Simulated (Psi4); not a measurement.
**C2H4Br2 (1,2-dibromoethane): TPSSh/6-31G(d) (spherical functions)**

What is the vertical singlet–triplet gap of C2H4Br2 (1,2-dibromoethane) at TPSSh/6-31G* (spherical functions)? 

The calculation is run with Psi4 1.11.

2 further runs of the same task are left out: 2 set aside as unsound or not needed.

### Step 1. The system as given

C2H4Br2: 8 atoms, total charge 0, spin state singlet. SMILES: `BrCCBr`. Geometry: relaxed at PBE0-D4/def2-TZVP. This is one conformer, not always the lowest.

Bond lengths: Br1–C2 1.948 Å, C2–C3 1.500 Å, C3–Br4 1.948 Å, C2–H5 1.087 Å, C2–H6 1.087 Å, C3–H7 1.087 Å, C3–H8 1.087 Å. Some angles: Br1–C2–C3 109.0°, C2–C3–Br4 109.0°, Br1–C2–H5 106.6°, Br1–C2–H6 106.6°, C3–C2–H5 112.2°, C3–C2–H6 112.2°, C2–C3–H7 112.2°, C2–C3–H8 112.2°, Br4–C3–H7 106.6°, Br4–C3–H8 106.6°.

### Step 2. The energy at TPSSh/6-31G(d) (spherical functions)

The input, c2h4br2.xyz:

```xyz
8
C2H4Br2
Br     2.101900     0.871290    -0.358980
C      0.653840    -0.363310     0.056210
C     -0.653840     0.363310    -0.056200
Br    -2.101900    -0.871280     0.358970
H      0.836220    -0.727360     1.064110
H      0.731230    -1.182180    -0.654520
H     -0.731230     1.182180     0.654520
H     -0.836210     0.727370    -1.064110
```

The input, run_ase.py:

```python
import numpy as np
from ase.calculators.psi4 import Psi4
from ase.io import read

mol = read('c2h4br2.xyz')
calc = Psi4(atoms=mol, method='tpssh', basis='6-31G*', memory='2200MB', num_threads=1, charge=0, multiplicity=1, label='psi4-calc')
calc.psi4.set_options({'puream': True, 'e_convergence': 1e-09, 'd_convergence': 1e-08, 'scf_type': 'pk', 'dft_radial_points': 99, 'dft_spherical_points': 590})
mol.calc = calc

print(f'energy: {mol.get_potential_energy():.6f} eV')
```

On the command line:

```sh
python run_ase.py
```

psi4-calc.dat, shortened:

```text
[...]
  Running in c1 symmetry.
[...]
  Nuclear repulsion =  419.586905501204001
[...]
  Multiplicity = 1
[...]
  Nalpha       = 43
  Nbeta        = 43
[...]
    Number of basis functions: 100
[...]
   @RKS iter   1: -5225.52272993448514   -2.51087e+00   2.08534e-02 DIIS/ADIIS
[...]
   @RKS iter  10: -5226.15951312208199   -1.45519e-11   6.78920e-09 DIIS
[...]
    Orbital Energies [Eh]
    ---------------------
    Doubly Occupied:
       1A   -482.518590     2A   -482.518586     3A    -62.279446
       4A    -62.279440     5A    -56.069503     6A    -56.069502
       7A    -56.065528     8A    -56.065527     9A    -56.065425
      10A    -56.065424    11A    -10.195766    12A    -10.195604
      13A     -8.630814    14A     -8.630812    15A     -6.453311
      16A     -6.453310    17A     -6.439761    18A     -6.439758
      19A     -6.439372    20A     -6.439371    21A     -2.556407
      22A     -2.556394    23A     -2.552867    24A     -2.552862
      25A     -2.552568    26A     -2.552552    27A     -2.542108
      28A     -2.542108    29A     -2.542107    30A     -2.542106
      31A     -0.838612    32A     -0.777778    33A     -0.693948
      34A     -0.616654    35A     -0.493220    36A     -0.429267
[...]
  @RKS Final Energy: -5226.15951312208199
   => Energetics <=
    Nuclear Repulsion Energy =            419.5869055012040008
    One-Electron Energy =               -8104.5142569204472238
    Two-Electron Energy =                2634.4868484302810430
    DFT Exchange-Correlation Energy =    -175.7190101331201220
    Empirical Dispersion Energy =           0.0000000000000000
    VV10 Nonlocal Energy =                  0.0000000000000000
    Total Energy =                      -5226.1595131220819894
[...]
 Multipole Moments:
 ------------------------------------------------------------------------------------
     Multipole            Electronic (a.u.)      Nuclear  (a.u.)        Total (a.u.)
 ------------------------------------------------------------------------------------
 L = 1.  Multiply by 2.5417464519 to convert [e a0] to [Debye]
 Dipole X            :         -0.0000184            0.0000101           -0.0000083
 Dipole Y            :          0.0000116           -0.0000185           -0.0000069
 Dipole Z            :         -0.0000295            0.0000371            0.0000075
 Magnitude           :                                                    0.0000132
[...]
```

On the terminal:

```text
energy: -142211.043936 eV
```

Wall time 60 s (1 thread of Intel Xeon Platinum 8259CL at 2.50GHz (Skylake/Cascade Lake), shared host); peak memory 1.2 GiB.

### Step 3. The triplet: energy and forces at UTPSSh/6-31G(d) (spherical functions)

The input, job.json:

```json
{
 "schema_name": "qcschema_input",
 "schema_version": 1,
 "molecule": {
  "schema_name": "qcschema_molecule",
  "schema_version": 2,
  "symbols": ["Br", "C", "C", "Br", "H", "H", "H", "H"],
  "geometry": [3.97201534, 1.64649948, -0.67837388, 1.23557853, -0.6865564, 0.10622151, -1.23557853, 0.6865564, -0.10620261, -3.97201534, -1.64648058, 0.67835499, 1.58022678, -1.37451119, 2.01087647, 1.38182443, -2.23399643, -1.23686354, -1.38182443, 2.23399643, 1.23686354, -1.58020788, 1.37453009, -2.01087647],
  "molecular_charge": 0,
  "molecular_multiplicity": 3,
  "fix_symmetry": "c1",
  "fix_com": true,
  "fix_orientation": true
 },
 "driver": "gradient",
 "model": {
  "method": "tpssh",
  "basis": "6-31G*"
 },
 "keywords": {
  "reference": "uks",
  "puream": true,
  "e_convergence": 1e-09,
  "d_convergence": 1e-08,
  "scf_type": "pk",
  "dft_radial_points": 99,
  "dft_spherical_points": 590,
  "maxiter": 100,
  "scf_properties": ["MAYER_INDICES", "LOWDIN_CHARGES", "DIPOLE"]
 }
}
```

On the command line:

```sh
psi4 --qcschema job.json -n 1 --memory 2200MB
```

stdout, shortened:

```text
[...]
  Running in c1 symmetry.
[...]
  Nuclear repulsion =  419.586905616377180
[...]
  Multiplicity = 3
[...]
  Nalpha       = 44
  Nbeta        = 42
[...]
    Number of basis functions: 100
[...]
   @UKS iter   1: -5225.27168022443675   -2.25981e+00   2.09943e-02 DIIS/ADIIS
[...]
   @UKS iter  24: -5225.95493786293082   -1.02773e-10   1.23192e-09 DIIS
[...]
   @S^2 Observed:                2.003110564E+00
[...]
  @UKS Final Energy: -5225.95493786293082
   => Energetics <=
    Nuclear Repulsion Energy =            419.5869056163771802
    One-Electron Energy =               -8103.9521524684369069
    Two-Electron Energy =                2634.1393722034667917
    DFT Exchange-Correlation Energy =    -175.7290632143376854
    Empirical Dispersion Energy =           0.0000000000000000
    VV10 Nonlocal Energy =                  0.0000000000000000
    Total Energy =                      -5225.9549378629308194
[...]
 Multipole Moments:
 ------------------------------------------------------------------------------------
     Multipole            Electronic (a.u.)      Nuclear  (a.u.)        Total (a.u.)
 ------------------------------------------------------------------------------------
 L = 1.  Multiply by 2.5417464519 to convert [e a0] to [Debye]
 Dipole X            :          0.0011012            0.0000189            0.0011201
 Dipole Y            :         -0.0000241            0.0006804            0.0006563
 Dipole Z            :          0.0003112           -0.0005477           -0.0002365
 Magnitude           :                                                    0.0013196
[...]
  -Total Gradient:
     Atom            X                  Y                   Z
    ------   -----------------  -----------------  -----------------
       1       -0.075774476580    -0.051907228050     0.018365882659
       2        0.086657118635     0.021495189390    -0.010978009222
       3       -0.086361400872    -0.021272068679     0.010909858494
       4        0.075484606245     0.051645105877    -0.018278015702
       5       -0.003782913947     0.001994050648    -0.003596363790
       6       -0.003407134059     0.003616699016     0.002546340386
       7        0.003405269786    -0.003598332583    -0.002547913184
       8        0.003778933532    -0.001973413751     0.003578219700
[...]
```

The result, in JSON:

```text
{
 "driver": "gradient",
 "model": {
  "method": "tpssh",
  "basis": "6-31G*"
 },
 "success": true,
 "return_result": [-0.0757744765795787, -0.051907228050103595, 0.018365882658973605, 0.08665711863519006, 0.02149518938979006, -0.01097800922239079, -0.08636140087178419, -0.02127206867942895, 0.0109098584940867, 0.07548460624503882, 0.05164510587677538, -0.018278015702141423, -0.0037829139471935794, 0.00199405064767659, -0.003596363789642648, -0.003407134059256505, 0.0036166990158111867, 0.0025463403861977207, 0.0034052697855534043, -0.003598332582763014, -0.002547913183646111, 0.0037789335320137785, -0.0019734137506031008, 0.0035782196997753146],
 "properties": {
  "calcinfo_nbasis": 100,
  "calcinfo_nmo": 100,
  "calcinfo_nalpha": 44,
  "calcinfo_nbeta": 42,
  "calcinfo_natom": 8,
  "nuclear_repulsion_energy": 419.5869056163772,
  "return_energy": -5225.954937862931,
  "return_gradient": [-0.0757744765795787, -0.051907228050103595, 0.018365882658973605, 0.08665711863519006, 0.02149518938979006, -0.01097800922239079, -0.08636140087178419, -0.02127206867942895, 0.0109098584940867, 0.07548460624503882, 0.05164510587677538, -0.018278015702141423, -0.0037829139471935794, 0.00199405064767659, -0.003596363789642648, -0.003407134059256505, 0.0036166990158111867, 0.0025463403861977207, 0.0034052697855534043, -0.003598332582763014, -0.002547913183646111, 0.0037789335320137785, -0.0019734137506031008, 0.0035782196997753146],
  "scf_one_electron_energy": -8103.952152468437,
  "scf_two_electron_energy": 2634.139372203467,
  "scf_xc_energy": -175.72906321433769,
  "scf_dipole_moment": [0.0011201011245622894, 0.000656348469909418, -0.00023650696775401325],
  "scf_total_energy": -5225.954937862931,
  "scf_total_gradient": [-0.0757744765795787, -0.051907228050103595, 0.018365882658973605, 0.08665711863519006, 0.02149518938979006, -0.01097800922239079, -0.08636140087178419, -0.02127206867942895, 0.0109098584940867, 0.07548460624503882, 0.05164510587677538, -0.018278015702141423, -0.0037829139471935794, 0.00199405064767659, -0.003596363789642648, -0.003407134059256505, 0.0036166990158111867, 0.0025463403861977207, 0.0034052697855534043, -0.003598332582763014, -0.002547913183646111, 0.0037789335320137785, -0.0019734137506031008, 0.0035782196997753146],
  "scf_iterations": 24
 }
}
```

It took 4.8 min on 1 thread of Intel Xeon Platinum 8259CL at 2.50GHz (Skylake/Cascade Lake), shared host; peak memory 1.1 GiB.

### Step 4. What came out

Level: TPSSh/6-31G* (spherical functions).

```
                                        quantity           value
                           singlet: total energy  -5226.15951 Eh
                          singlet: dipole moment          0.00 D
                            singlet: HOMO energy        -7.46 eV
                            singlet: LUMO energy        -1.07 eV
                          singlet: HOMO–LUMO gap         6.38 eV
                           triplet: total energy  -5225.95494 Eh
                          triplet: dipole moment          0.00 D
     triplet: HOMO energy (highest over α and β)        -1.99 eV
                                   triplet: ⟨S²⟩           2.003
               triplet: largest force on an atom      4.817 eV/Å
vertical energy of the triplet above the singlet        5.567 eV
```

In words: At this shape the triplet lies 5.57 eV (537 kJ/mol) above the singlet.
